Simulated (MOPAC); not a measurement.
# RM1 run of C3H5I (allyl iodide)

Aim: the vertical ionisation energy of C3H5I (allyl iodide) at RM1, from 2 runs. 

The results are computed with MOPAC 23.2.5.

2 further runs of the same task are left out: 1 that didn't finish, 1 set aside as unsound or not needed.

### 1 The system as given

The species is C3H5I (9 atoms), meant as a singlet with charge 0. As SMILES, `C=CCI`. Geometry: optimised at RM1. This is a higher conformer, about 8 kJ/mol above the lowest found by a separate search.

Bond lengths: C1–C2 1.329 Å, C2–C3 1.471 Å, C3–I4 2.071 Å, C1–H5 1.086 Å, C1–H6 1.086 Å, C2–H7 1.096 Å, C3–H8 1.102 Å, C3–H9 1.102 Å. Some angles: C1–C2–C3 122.9°, C2–C3–I4 105.8°, C1–C2–H7 121.6°, C3–C2–H7 115.5°, C2–C1–H5 123.0°, C2–C1–H6 124.3°, C2–C3–H8 112.9°, C2–C3–H9 115.1°, I4–C3–H8 107.5°, I4–C3–H9 107.8°.

### 2 Vibrational wavenumbers at RM1

File run.mop:

```
THERMO(200,600,200) FORCE RM1 AUX(PRECISION=6) T=10M THREADS=1
C3H5I
C=CCI
C      0.359392 1     1.425295 1    -0.502186 1
C      0.078435 1     0.128224 1    -0.437324 1
C     -0.037390 1    -0.601768 1     0.834545 1
I     -1.997536 1    -1.264724 1     0.927900 1
H      0.443163 1     1.965839 1    -1.440292 1
H      0.529828 1     2.059415 1     0.362925 1
H     -0.087535 1    -0.469200 1    -1.341370 1
H      0.614827 1    -1.489262 1     0.881659 1
H      0.157870 1    -0.002166 1     1.737969 1
```

The run is started by

```bash
$ mopac run.mop
```

run.out:

```text
MOPAC v23.2.5
RM1 CALCULATION RESULTS
[...]
           Empirical Formula: C3 H5 I  =     9 atoms
      MOLECULAR POINT GROUP   :   C1
[...]
 DIPOLE           X         Y         Z       TOTAL
 POINT-CHG.    -0.589    -0.134    -0.721     0.941
 HYBRID        -0.599     0.053    -0.988     1.157
 SUM           -1.188    -0.081    -1.709     2.083
          GRADIENT NORM =   0.07671
[...]
          ZERO POINT ENERGY      43.368 KCAL/MOL
[...]
 FREQUENCY            66.18         C 1 -- C 2         +18.6% (737.7%)      0.0%
[...]
 FREQUENCY           266.41         C 2 -- C 3         +16.1% (203.7%)      0.0%
[...]
 FREQUENCY          3040.01         C 3 -- H 8         +34.7% ( 59.1%)     97.2%
[...]
 FREQUENCY          3046.58         C 2 -- H 7         +57.1% ( 76.2%)    100.0%
[...]
 FREQUENCY          3099.31         C 1 -- H 6         +64.1% ( 81.7%)     98.8%
[...]
 FREQUENCY          3109.39         C 1 -- H 5         +65.0% ( 80.6%)     97.4%
[...]
   TEMP. (K)   PARTITION FUNCTION   H.O.F.    ENTHALPY  HEAT CAPACITY ENTROPY
                                   KCAL/MOL   CAL/MOLE    CAL/K/MOL  CAL/K/MOL
 298.00  VIB.     0.6762D+01                  1320.0254     9.9144     8.2277
         ROT.     0.1216D+06                   888.2803     2.9808    26.2480
         INT.     0.8222D+06                  2208.3057    12.8952    34.4757
         TRA.     0.2105D+28                  1480.4672     4.9680    41.2618
         TOT.                       22.865    3688.7729    17.8632    75.7375
 200.00  VIB.     0.3335D+01                   555.2916     5.8134     5.1702
         ROT.     0.6686D+05                   596.1613     2.9808    25.0593
[...]
           FORCE CONSTANT IN CARTESIAN COORDINATES (Millidynes/A)
    ATOM   CHEMICAL       X               Y               Z
   NUMBER   SYMBOL  FORCE CONSTANT  FORCE CONSTANT  FORCE CONSTANT
      1       C       14.240617        8.439471        2.030695
      2       C       14.406030        9.050275        2.517092
      3       C        7.071448        8.464866        5.397524
      4       I        1.178456        0.283625        2.720565
      5       H        2.112415        3.899418        0.346222
      6       H        2.236658        3.796364        0.348007
      7       H        1.988382        3.952302        0.368731
      8       H        2.551034        0.651370        3.172714
      9       H        1.957004        3.878330        0.642962
[...]
 * JOB ENDED NORMALLY *
[...]
```

Run time: 0.16 s. Hardware: 1 thread of Arm Neoverse N1, shared host.

### 3 The doublet cation: a single-point energy at RM1

Edit run.mop of step 2 so:

```diff
@@ -1,4 +1,4 @@
-THERMO(200,600,200) FORCE RM1 AUX(PRECISION=6) T=10M THREADS=1
-C3H5I
-C=CCI
+RM1 1SCF DISP CHARGE=1 AUX(PRECISION=9) THREADS=1
+
+
 C      0.359392 1     1.425295 1    -0.502186 1
```

The run is started by

```bash
$ mopac run.mop
```

run.out (excerpt; [...] marks lines left out):

```text
MOPAC v23.2.5
RM1 CALCULATION RESULTS
[...]
           Empirical Formula: C3 H5 I  =     9 atoms
      MOLECULAR POINT GROUP   :   C1
[...]
     SCF FIELD WAS ACHIEVED
[...]
                              SUM =        235.21650 KCAL/MOL = FINAL HEAT OF FORMATION
          TOTAL ENERGY            =       -686.33357 EV
          ELECTRONIC ENERGY       =      -2085.19063 EV
          CORE-CORE REPULSION     =       1398.85706 EV
          COSMO AREA              =        123.20 SQUARE ANGSTROMS
          COSMO VOLUME            =        112.25 CUBIC ANGSTROMS
          IONIZATION POTENTIAL    =         14.677282 EV
          ALPHA SOMO LUMO (EV)    =        -14.703 -6.193
          BETA  SOMO LUMO (EV)    =        -14.677 -8.940
          NO. OF ALPHA ELECTRONS  =         12
          NO. OF BETA  ELECTRONS  =         11
          MOLECULAR WEIGHT        =        167.9770         POINT GROUP:  C1
[...]
              NET ATOMIC CHARGES AND DIPOLE CONTRIBUTIONS
  ATOM NO.   TYPE          CHARGE      No. of ELECS.   s-Pop       p-Pop
    1          C          -0.015207        4.0152     1.19677     2.81844
    2          C          -0.243270        4.2433     1.18305     3.06022
    3          C          -0.321482        4.3215     1.23343     3.08805
    4          I           0.880944        6.1191     1.96803     4.15102
    5          H           0.129713        0.8703     0.87029
    6          H           0.110927        0.8891     0.88907
    7          H           0.138914        0.8611     0.86109
    8          H           0.163067        0.8369     0.83693
    9          H           0.156394        0.8436     0.84361
 DIPOLE           X         Y         Z       TOTAL
 POINT-CHG.    -0.349     0.368     0.246     0.563
 HYBRID         1.201     0.270     0.107     1.236
 SUM            0.852     0.638     0.353     1.121
[...]
                    (S**2)  =    0.751513
[...]
 * JOB ENDED NORMALLY *
[...]
```

It took 0.04 s on 1 thread of Arm Neoverse N1, shared host.

### 4 Outcome

At RM1:

```
                                          quantity           value
                     run 2, RM1: heat of formation   22.9 kcal/mol
            run 2, RM1: lowest harmonic wavenumber         66 cm⁻¹
           run 2, RM1: highest harmonic wavenumber       3109 cm⁻¹
                     run 2, RM1: zero-point energy    181.4 kJ/mol
                      doublet cation: total energy    -25.22229 Eh
        doublet cation: HOMO energy (over α and β)       -14.68 eV
        doublet cation: LUMO energy (over α and β)        -8.94 eV
                 doublet cation: heat of formation  235.2 kcal/mol
                              doublet cation: ⟨S²⟩           0.752
vertical ionisation energy (to the doublet cation)        9.208 eV
```

In words: The vertical ionisation energy comes to 9.21 eV (212 kcal/mol). All 21 modes (run 2, RM1) are real, so the shape is a minimum at this level.
